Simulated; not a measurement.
# Sc5W: one candidate of a structure search, part 3 of 3

Where does this trial cell of Sc5W go when cell and atoms are let free?

DFT PBE, scalar-relativistic, plane waves, PAW. The steps go on from the part before.

**4. Spin check on a coarse mesh**

input.yaml

```yaml
crystal:
  lattice:
    - [5.6966528308, 0.0, 0.0]
    - [0.0, 5.6966528308, 0.0]
    - [0.0, 0.0, 5.6966528308]
  atoms:
    - { symbol: Sc, position: [0.0, 0.0, 0.0], spin: 1.0 }
    - { symbol: Sc, position: [0.7394273058, 0.7394273058, 0.7394273058], spin: 1.0 }
    - { symbol: Sc, position: [0.2605726942, 0.2605726942, 0.7394273058], spin: 1.0 }
    - { symbol: Sc, position: [0.2605726942, 0.7394273058, 0.2605726942], spin: 1.0 }
    - { symbol: Sc, position: [0.7394273058, 0.2605726942, 0.2605726942], spin: 1.0 }
    - { symbol: W, position: [0.5, 0.5, 0.5] }
basis:
  ecutwfc: 420
kpoints:
  mp_grid: { grid: [4, 4, 4] }
hamiltonian:
  xc: pbe
scf:
  occupations: { method: gaussian, width: 0.1 }
  lower_state_search: "off"
output:
  forces: true
  stress: true
  eigenvalues: true
  populations: true
magnetization:
  spin_polarized: true
```

Run with:

```console
$ dft run input.yaml --threads 1 --pin off --max-ram 2560MiB --backend cpu --events-out ev --progress --plain --runs-dir out
```

The log of the run (excerpt; [...] marks lines left out):

```text
[...]
SCF converged after 17 iterations
Magnetization: 1.7739 μB (35.3870 up, 33.6130 down)
Absolute magnetization: 1.8823 μB (∫|ρ↑−ρ↓|, with the PAW one-centre terms)
Spin contamination: 0.0268 ħ² per cell (⟨S²⟩ above its minimum at these occupations)
[...]
       -0.000000       0.370677       0.000000
        0.000000       0.000000       0.370677
  P = ⅓ Tr σ = 0.3707 GPa (3.707 kbar)
--- Band table (eV; the first three rows and the last of 20) ---
[...]
--- Löwdin populations: 6 sites ---
  site symbol       q [e]    m [muB]
     0     Sc     11.0241     0.7472
     1     Sc     10.7557     0.2635
     2     Sc     10.7557     0.2635
     3     Sc     10.7557     0.2635
     4     Sc     10.7557     0.2635
     5      W     14.2920    -0.1033
  spilling = 0.009579 (of n_electrons = 69.000000)
```

Wall time 26 s (1 thread of Arm Neoverse V2, shared host); peak memory 0.44 GiB.

Per atom:

```
atom  moment in the atom's sphere (μB)  Löwdin electrons
 Sc1                              0.43             11.02
 Sc2                              0.14             10.76
 Sc3                              0.14             10.76
 Sc4                              0.14             10.76
 Sc5                              0.14             10.76
  W6                             -0.02             14.29
```

The Löwdin counts miss 0.66 of the 69 electrons, which the atomic orbitals do not span, so they are no charges.

The same cell is solved with trial moments on Sc. The largest site moment that stays is 0.43 μB and the cell's total 1.77 μB. The workflow keeps spin only above 0.25 μB on a site, so spin is kept from here on.

**5. Relaxation on the finer mesh**

The end of the coarse run is made exact in the group found at a tolerance of 0.06 Å and reduced to its primitive cell.

input.yaml

```yaml
crystal:
  lattice:
    - [5.6966528308, 0.0, 0.0]
    - [0.0, 5.6966528308, 0.0]
    - [0.0, 0.0, 5.6966528308]
  atoms:
    - { symbol: Sc, position: [0.0, 0.0, 0.0], spin: 0.48 }
    - { symbol: Sc, position: [0.7394273058, 0.7394273058, 0.7394273058], spin: 0.15 }
    - { symbol: Sc, position: [0.2605726942, 0.2605726942, 0.7394273058], spin: 0.15 }
    - { symbol: Sc, position: [0.2605726942, 0.7394273058, 0.2605726942], spin: 0.15 }
    - { symbol: Sc, position: [0.7394273058, 0.2605726942, 0.2605726942], spin: 0.15 }
    - { symbol: W, position: [0.5, 0.5, 0.5] }
basis:
  ecutwfc: 420
kpoints:
  mp_grid: { grid: [8, 8, 8] }
hamiltonian:
  xc: pbe
scf:
  occupations: { method: gaussian, width: 0.1 }
output:
  forces: true
  stress: true
  eigenvalues: true
  populations: true
magnetization:
  spin_polarized: true
relax:
  adjacent_minimum: "off"
  f_tol: 0.01
  max_steps: 80
  cell: { stress_tol: 0.05 }
```

Run with:

```console
$ dft run input.yaml --threads 1 --pin off --max-ram 2560MiB --backend cpu --events-out ev --progress --plain --runs-dir out
```

The log of the run:

```text
Warning: RAYON_NUM_THREADS=1 ignored (pool sized by the plan → 1); use --threads N
[... 9 set-up lines as earlier in the session ...]
Crystal: 6 atoms, lattice volume = 184.867 Å³
Basis set: ecut = 420 eV, 3695 PW (Γ), exchange–correlation on 80×80×80 points (8 copies of the dense FFT grid, shifted against one another)
Bands: 43, of which v1, the nominal top of the filled ones, is band 35 counted from 1 (34 counted from 0)
[... 1 set-up line as earlier in the session ...]
Space group: P-43m (ITA 215), of the structure as read, at distance tolerance 5.7e-5 Å
Magnetic group: BNS 215.70 (UNI 1572), of the structure as read, at distance tolerance 5.7e-5 Å
k-points: 35 of 512 (time reversal used)
[... 5 set-up lines as earlier in the session ...]
Initial density: superposition of atomic densities (chi_scale 0.1, normalization cell, long waves kept (reshape's long-wave potential 0.01 eV rms))
Starting moments: Σ|m| = 1.08 μB on 5 of 6 sites
[... 2 set-up lines as earlier in the session ...]
SCF iter   1: F=—  HF=-21050.796177 eV  |F-HF|=—  |Δ(HF+E_count)|=         —  Δρ=2.68e-2 (↑2.68e-2 ↓2.60e-2)  dr2=1.14e1  dr2_m=7.66e-3  M=1.028 μB ∫|m|=1.053 μB  β_m=0.30  ethr=3.10e-3  ⟨swp⟩=6.4  Hψ=11175  notcnv=0
Mixer restart at iter 1: flushing history
preconditioner: auto → Kerker (q_TF=auto, 2.315 Å⁻¹)  [metal: Δε(μ)=0.004 eV  Ē_g=2.558 eV  σ=0.100 eV  W_gap=0.02  n_scr=32 (ndim 8)  ℏωp=12.5 eV  f_vac=0.000  D(μ)=12.86/eV (n_scr^D=146)]
spin=Collinear: Kerker preconditioning applied to the charge; magnetization (m = ρ↑ − ρ↓) channel mixes plain (no charge-response kernel on spin).
SCF iter   2: F=—  HF=-21053.518394 eV  |F-HF|=—  |Δ(HF+E_count)|=    2.72e0  Δρ=1.68e-2 (↑1.68e-2 ↓1.65e-2)  dr2=4.75e0  dr2_m=4.80e-3  M=1.020 μB ∫|m|=1.059 μB  β_m=0.52  ethr=3.10e-3  ⟨swp⟩=3.0  Hψ=5043  notcnv=0  defer=136
SCF iter   3: F=—  HF=-21054.476899 eV  |F-HF|=—  |Δ(HF+E_count)|=   9.59e-1  Δρ=7.36e-3 (↑7.36e-3 ↓6.38e-3)  dr2=6.06e-1  dr2_m=1.88e-3  M=1.024 μB ∫|m|=1.094 μB  β_m=0.64  ethr=3.10e-3  ⟨swp⟩=3.3  Hψ=5043  notcnv=0  defer=136
SCF iter   4: F=—  HF=-21054.458614 eV  |F-HF|=—  |Δ(HF+E_count)|=   1.83e-2  Δρ=3.17e-3 (↑3.17e-3 ↓3.07e-3)  dr2=1.76e-1  dr2_m=2.51e-4  M=1.054 μB ∫|m|=1.131 μB  β_m=0.64  ethr=8.78e-4  ⟨swp⟩=3.4  Hψ=5431  notcnv=0  defer=131
SCF iter   5: F=—  HF=-21054.493078 eV  |F-HF|=—  |Δ(HF+E_count)|=         —  Δρ=1.19e-3 (↑1.09e-3 ↓1.19e-3)  dr2=1.06e-2  dr2_m=1.01e-4  M=1.055 μB ∫|m|=1.129 μB  β_m=0.64  ethr=2.55e-4  ⟨swp⟩=2.0  Hψ=4121  notcnv=0  defer=132
Mixer restart at iter 5: flushing history
SCF iter   6: F=—  HF=-21054.499184 eV  |F-HF|=—  |Δ(HF+E_count)|=   6.11e-3  Δρ=6.37e-4 (↑6.37e-4 ↓6.11e-4)  dr2=3.87e-3  dr2_m=4.85e-5  M=1.056 μB ∫|m|=1.129 μB  β_m=0.82  ethr=1.54e-5  ⟨swp⟩=2.1  Hψ=3590  notcnv=0  defer=132
SCF iter   7: F=—  HF=-21054.500720 eV  |F-HF|=—  |Δ(HF+E_count)|=   1.54e-3  Δρ=4.13e-4 (↑3.44e-4 ↓4.13e-4)  dr2=2.58e-3  dr2_m=7.47e-6  M=1.060 μB ∫|m|=1.130 μB  β_m=0.86  ethr=5.61e-6  ⟨swp⟩=2.0  Hψ=3782  notcnv=0  defer=132
SCF iter   8: F=—  HF=-21054.500875 eV  |F-HF|=—  |Δ(HF+E_count)|=   1.55e-4  Δρ=1.16e-4 (↑1.15e-4 ↓1.16e-4)  dr2=2.30e-4  dr2_m=1.94e-6  M=1.056 μB ∫|m|=1.124 μB  β_m=0.90  ethr=3.73e-6  ⟨swp⟩=2.0  Hψ=3670  notcnv=0  defer=132
SCF iter   9: F=—  HF=-21054.500845 eV  |F-HF|=—  |Δ(HF+E_count)|=   3.06e-5  Δρ=1.10e-4 (↑1.05e-4 ↓1.10e-4)  dr2=1.43e-4  dr2_m=3.85e-6  M=1.049 μB ∫|m|=1.117 μB  β_m=0.78  ethr=3.33e-7  ⟨swp⟩=2.0  Hψ=3798  notcnv=0  defer=132
SCF iter  10: F=—  HF=-21054.500870 eV  |F-HF|=—  |Δ(HF+E_count)|=   2.54e-5  Δρ=4.79e-5 (↑4.77e-5 ↓4.79e-5)  dr2=4.10e-6  dr2_m=3.27e-6  M=1.045 μB ∫|m|=1.112 μB  β_m=0.89  ethr=2.07e-7  ⟨swp⟩=2.0  Hψ=3680  notcnv=0  defer=132
SCF iter  11: F=—  HF=-21054.500876 eV  |F-HF|=—  |Δ(HF+E_count)|=   6.26e-6  Δρ=4.74e-5 (↑4.74e-5 ↓3.75e-5)  dr2=9.51e-7  dr2_m=2.95e-6  M=1.036 μB ∫|m|=1.103 μB  β_m=0.94  ethr=5.94e-9  ⟨swp⟩=3.0  Hψ=5571  notcnv=0  defer=132
SCF iter  12: F=—  HF=-21054.500884 eV  |F-HF|=—  |Δ(HF+E_count)|=   7.11e-6  Δρ=4.33e-5 (↑2.91e-5 ↓4.33e-5)  dr2=1.36e-6  dr2_m=2.16e-6  M=1.023 μB ∫|m|=1.089 μB  β_m=0.97  ethr=1.38e-9  ⟨swp⟩=3.1  Hψ=6039  notcnv=0  defer=132
SCF iter  13: F=—  HF=-21054.500893 eV  |F-HF|=—  |Δ(HF+E_count)|=   9.03e-6  Δρ=3.27e-5 (↑3.09e-5 ↓3.27e-5)  dr2=1.66e-7  dr2_m=1.69e-6  M=1.005 μB ∫|m|=1.070 μB  β_m=0.17  ethr=1.38e-9  ⟨swp⟩=3.1  Hψ=6211  notcnv=0  defer=132
SCF iter  14: F=—  HF=-21054.500898 eV  |F-HF|=—  |Δ(HF+E_count)|=   5.31e-6  Δρ=2.77e-5 (↑2.77e-5 ↓2.69e-5)  dr2=7.25e-8  dr2_m=1.24e-6  M=0.992 μB ∫|m|=1.056 μB  β_m=0.34  ethr=2.40e-10  ⟨swp⟩=3.7  Hψ=6410  notcnv=0  defer=132
SCF iter  15: F=—  HF=-21054.500909 eV  |F-HF|=—  |Δ(HF+E_count)|=   1.11e-5  Δρ=1.71e-5 (↑1.71e-5 ↓1.68e-5)  dr2=2.93e-8  dr2_m=4.73e-7  M=0.956 μB ∫|m|=1.018 μB  β_m=0.71  ethr=1.05e-10  ⟨swp⟩=4.6  Hψ=8279  notcnv=0  defer=132
SCF iter  16: F=—  HF=-21054.500917 eV  |F-HF|=—  |Δ(HF+E_count)|=   7.68e-6  Δρ=4.74e-6 (↑4.31e-6 ↓4.74e-6)  dr2=1.93e-8  dr2_m=2.77e-8  M=0.900 μB ∫|m|=0.958 μB  β_m=0.86  ethr=4.24e-11  ⟨swp⟩=5.0  Hψ=9344  notcnv=0  defer=132
SCF iter  17: F=—  HF=-21054.500917 eV  |F-HF|=—  |Δ(HF+E_count)|=   2.97e-7  Δρ=1.78e-6 (↑9.84e-7 ↓1.78e-6)  dr2=5.57e-9  dr2_m=2.16e-9  M=0.883 μB ∫|m|=0.939 μB  β_m=0.93  ethr=2.79e-11  ⟨swp⟩=4.5  Hψ=8269  notcnv=0  defer=132
SCF iter  18: F=—  HF=-21054.500917 eV  |F-HF|=—  |Δ(HF+E_count)|=   2.45e-8  Δρ=5.96e-7 (↑5.86e-7 ↓5.96e-7)  dr2=6.84e-10  dr2_m=5.28e-10  M=0.885 μB ∫|m|=0.941 μB  β_m=0.96  ethr=8.07e-12  ⟨swp⟩=3.4  Hψ=6304  notcnv=0  defer=132
SCF iter  19: F=-21054.500917 eV  HF=-21054.500917 eV  |F-HF|=2.62e-10  |Δ(HF+E_count)|=   5.71e-9  Δρ=1.50e-7 (↑1.49e-7 ↓1.50e-7)  dr2=3.37e-10  dr2_m=8.41e-12  M=0.886 μB ∫|m|=0.943 μB  ethr=1.00e-12  ⟨swp⟩=9.4  Hψ=14751  notcnv=0
SCF 1 converged in 19 iterations: F = -21054.500917 eV  dr2 = 3.37e-10
relax step   1: F+E_penalty+E_count = -21054.50091698 eV  Δ(F+E_penalty+E_count) = +0.000e0 eV  max|allowed force component| = 1.091e-2 eV/Å  Δτ_max = 0.0000 Å  P = +0.332 GPa  Ω = 184.867 Å³  (19 SCF iters, dr2 threshold 1.00e-7 eV, accepted)
[... 25 lines left out ...]
relax step   2: F+E_penalty+E_count = -21054.50284321 eV  Δ(F+E_penalty+E_count) = -1.926e-3 eV  max|allowed force component| = 1.377e-2 eV/Å  Δτ_max = 0.0013 Å  P = +0.117 GPa  Ω = 186.397 Å³  energy of the carried Pulay correction = -2.305e-4 eV  (14 SCF iters, dr2 threshold 2.75e-7 eV, accepted)
[... 20 lines left out ...]
relax step   3: F+E_penalty+E_count = -21054.50363992 eV  Δ(F+E_penalty+E_count) = -7.967e-4 eV  max|allowed force component| = 2.632e-3 eV/Å  Δτ_max = 0.0100 Å  P = -0.013 GPa  Ω = 188.631 Å³  energy of the carried Pulay correction = -5.615e-4 eV  (14 SCF iters, dr2 threshold 3.40e-8 eV, accepted)
[... 16 lines left out ...]
relax step   4: F+E_penalty+E_count = -21054.50421209 eV  Δ(F+E_penalty+E_count) = -5.722e-4 eV  max|allowed force component| = 2.617e-3 eV/Å  Δτ_max = 0.0000 Å  P = -0.013 GPa  Ω = 188.631 Å³  stress off target by 1.34e-2 GPa  SCF on the basis re-selected at this cell (its energy is not comparable with the rows above)  (10 SCF iters)
basis re-selected at this cell: Δ(F+E_penalty+E_count) = -5.722e-4 eV, ΔP = -0.000 GPa vs the last step (what re-selecting the basis moved, of the pressure what is left beyond the Pulay correction that the steps carried, after the strain that the cell walked since its last selection, with what the two solves' SCF thresholds leave and, on support functions, any second-order correction that the steps lacked; it is no measure of the basis error at this ecutwfc). This SCF's stress stands 1.34e-2 GPa from its target on what of the cell is left free (relax.cell.stress_tol is 5.00e-2 GPa) and its largest allowed force component is 2.62e-3 eV/Å (relax.f_tol is 1.00e-2 eV/Å): within both
SCF converged after 10 iterations
Magnetization: 1.4220 μB (35.2110 up, 33.7890 down)
Absolute magnetization: 1.5183 μB (∫|ρ↑−ρ↓|, with the PAW one-centre terms)
Spin contamination: 0.0206 ħ² per cell (⟨S²⟩ above its minimum at these occupations)
Per-site moments (μB) at R_I (Å): [(0.36247209599789537, 1.0724157925145856), (0.10986511002739219, 0.9763481326748449), (0.10986511002739217, 0.9763481326748443), (0.10986511002739223, 0.9763481326748443), (0.10986511002739224, 0.9763481326748443), (-0.02361551809556752, 0.9763481326748443)]
Free energy (F): -21054.504212 eV
Harris-Foulkes:  -21054.504212 eV  (|F-HF|=1.09e-11)
Internal energy: -21054.452015 eV  (E = F + TS)
E sigma→0 (E₀):  -21054.478114 eV
Entropy (-TS):   -0.052197 eV (-8.700 meV/atom)
Fermi energy:    6.995330 eV
--- Per-component energies (eV) ---
  E_band       = -1251.616822
  E_kinetic    = 1760.778075
  E_local      = -6933.540756  (includes V_loc(G=0)·N_el)
  E_nonlocal   = 438.984393
  E_hartree    = 2538.728595
  E_xc         = -782.812822
  E_vxc        = -877.137006  (∫ρ·V_xc dr)
  E_paw        = -13348.468850  (= ΣΔE_a)
  E_vpaw       = -718.158633  (= ΣTr[D̂ρ^β])
  E_aug_tail   = -0.000016  (compensation charges beyond the density's cutoff)
  E_ewald      = -4728.120635
  E_smearing   = -0.052197  (= −TS)
  E_closure    = -0.000000  (closes the sum)
  Σ components = -21054.504212   (vs F -21054.504212, Δ=0.00e0)
--- Forces (eV/Å), atoms counted from 1 ---
  atom   1  Sc    -0.00000000     0.00000000     0.00000000
  atom   2  Sc     0.00261678     0.00261678     0.00261678
  atom   3  Sc    -0.00261678    -0.00261678     0.00261678
  atom   4  Sc    -0.00261678     0.00261678    -0.00261678
  atom   5  Sc     0.00261678    -0.00261678    -0.00261678
  atom   6  W      0.00000000     0.00000000    -0.00000000
  max |Σ_I F_I| component: 3.85e-17 eV/Å
--- Stress (GPa, compression-positive) ---
       -0.013401       0.000000      -0.000000
        0.000000      -0.013401      -0.000000
       -0.000000      -0.000000      -0.013401
  P = ⅓ Tr σ = -0.0134 GPa (-0.134 kbar)
--- Band table (eV; the first three rows and the last of 70) ---
  k-point 0 ↑: bands = ["-65.6049", "-42.6265", "-42.5990", "-42.5990", "-42.5990", "-42.1695", "-30.1054", "-30.1054", "-30.1054", "-21.5146", "-21.5146", "-21.5146", "-21.3071", "-21.3071", "-21.2911", "-21.2796", "-21.2796", "-21.2796", "-21.2734", "-21.2734", "-21.2734", "-20.6247", "-20.6247", "-20.6247", "2.5776", "5.1979", "5.1979", "5.3019", "5.3019", "5.3019", "6.4320", "6.4320", "6.7709", "6.9432", "6.9432", "6.9432", "7.4056", "8.3995", "8.3995", "8.4443", "8.4443", "8.4443", "8.5791"]
[... 3 lines left out ...]
--- Relaxed structure (3 steps of the walk, 3 accepted, 1 SCFs on fresh bases) ---
  F+E_penalty+E_count = -21054.50421209 eV   max|allowed force component| = 2.617e-3 eV/Å   (the final SCF, on the basis selected at the relaxed cell)
  cell:  # Å, volume = 188.6305 Å³
    - [5.735051654371451, 1.2839532962581572e-34, 9.14816723583937e-34]
    - [1.2839532962581572e-34, 5.735051654371451, 7.703719777548943e-34]
    - [9.14816723583937e-34, 7.703719777548943e-34, 5.735051654371451]
  atoms:
    - { symbol: Sc, position: [1.903226692389543e-20, -2.53763558985273e-20, -3.1720444873159097e-20] }
    - { symbol: Sc, position: [0.7382773634069554, 0.7382773634069554, 0.7382773634069554] }
    - { symbol: Sc, position: [0.2617226365930446, 0.2617226365930446, 0.7382773634069554] }
    - { symbol: Sc, position: [0.2617226365930446, 0.7382773634069554, 0.2617226365930446] }
    - { symbol: Sc, position: [0.7382773634069554, 0.2617226365930446, 0.2617226365930446] }
    - { symbol: W, position: [0.49999999999999994, 0.49999999999999994, 0.49999999999999994] }
--- Löwdin populations: 6 sites ---
  site symbol       q [e]    m [muB]
     0     Sc     11.0093     0.6189
     1     Sc     10.7552     0.2124
     2     Sc     10.7552     0.2124
     3     Sc     10.7552     0.2124
     4     Sc     10.7552     0.2124
     5      W     14.2920    -0.0869
  spilling = 0.009827 (of n_electrons = 69.000000)
```

Wall time 6.3 min (1 thread of Arm Neoverse V2, shared host); peak memory 0.74 GiB.

Relaxation path:

| step | E - E(step 1) (eV/cell) | largest force component (eV/Å) | pressure (GPa) | volume (Å³) |
| --- | --- | --- | --- | --- |
| 1 | 0.0000 | 0.0109 | 0.33 | 184.87 |
| 2 | -0.0019 | 0.0138 | 0.12 | 186.40 |
| 3 | -0.0027 | 0.0026 | -0.01 | 188.63 |
| 4 | -0.0033 | 0.0026 | -0.01 | 188.63 |

Step 1 is the start. Step 4 repeats the geometry before it on a plane-wave basis chosen anew for that cell, so its energy need not be comparable with the rows above.

|  | before | after | change |
| --- | --- | --- | --- |
| a (Å) | 5.697 | 5.735 | +0.7 % |
| b (Å) | 5.697 | 5.735 | +0.7 % |
| c (Å) | 5.697 | 5.735 | +0.7 % |
| volume (Å³/atom) | 30.81 | 31.44 | +2.0 % |
| shortest distance (Å) | 2.362 | 2.367 | +0.2 % |
| space group (0.01 Å) | P-43m | P-43m | same |

The run keeps the 24 symmetry operations of the start, so it could not have lowered the symmetry.

Site by site:

```csv
atom,moment in the atom's sphere (μB),Löwdin electrons
Sc1,0.36,11.01
Sc2,0.11,10.76
Sc3,0.11,10.76
Sc4,0.11,10.76
Sc5,0.11,10.76
W6,-0.02,14.29
```

The Löwdin counts miss 0.68 of the 69 electrons, which the atomic orbitals do not span, so they are no charges.

**6. What came out**

What follows sums up all 3 parts. Changes of volume or cell count from the first structure of part 1.

| quantity | value |
| --- | --- |
| symmetry at the end (tolerance 0.05 Å) | space group P-43m (No. 215) |
| conventional cell | a = 5.735 Å, b = 5.735 Å, c = 5.735 Å, α = 90.00°, β = 90.00°, γ = 90.00° |
| volume | 31.44 Å³/atom |
| energy over the elements | +1.57 eV/atom |
| gap on the mesh | none (metal) |
| total moment | 1.42 μB/cell |

The space group P-43m (No. 215) is kept, and the volume per atom grows by 64.2 % from the first guess. With a positive formation energy it can't be a ground state. No finished test with a distortion of lower symmetry is shown, so the end may be a saddle point. The runs treat W without spin-orbit coupling. Other magnetic orders were not searched.
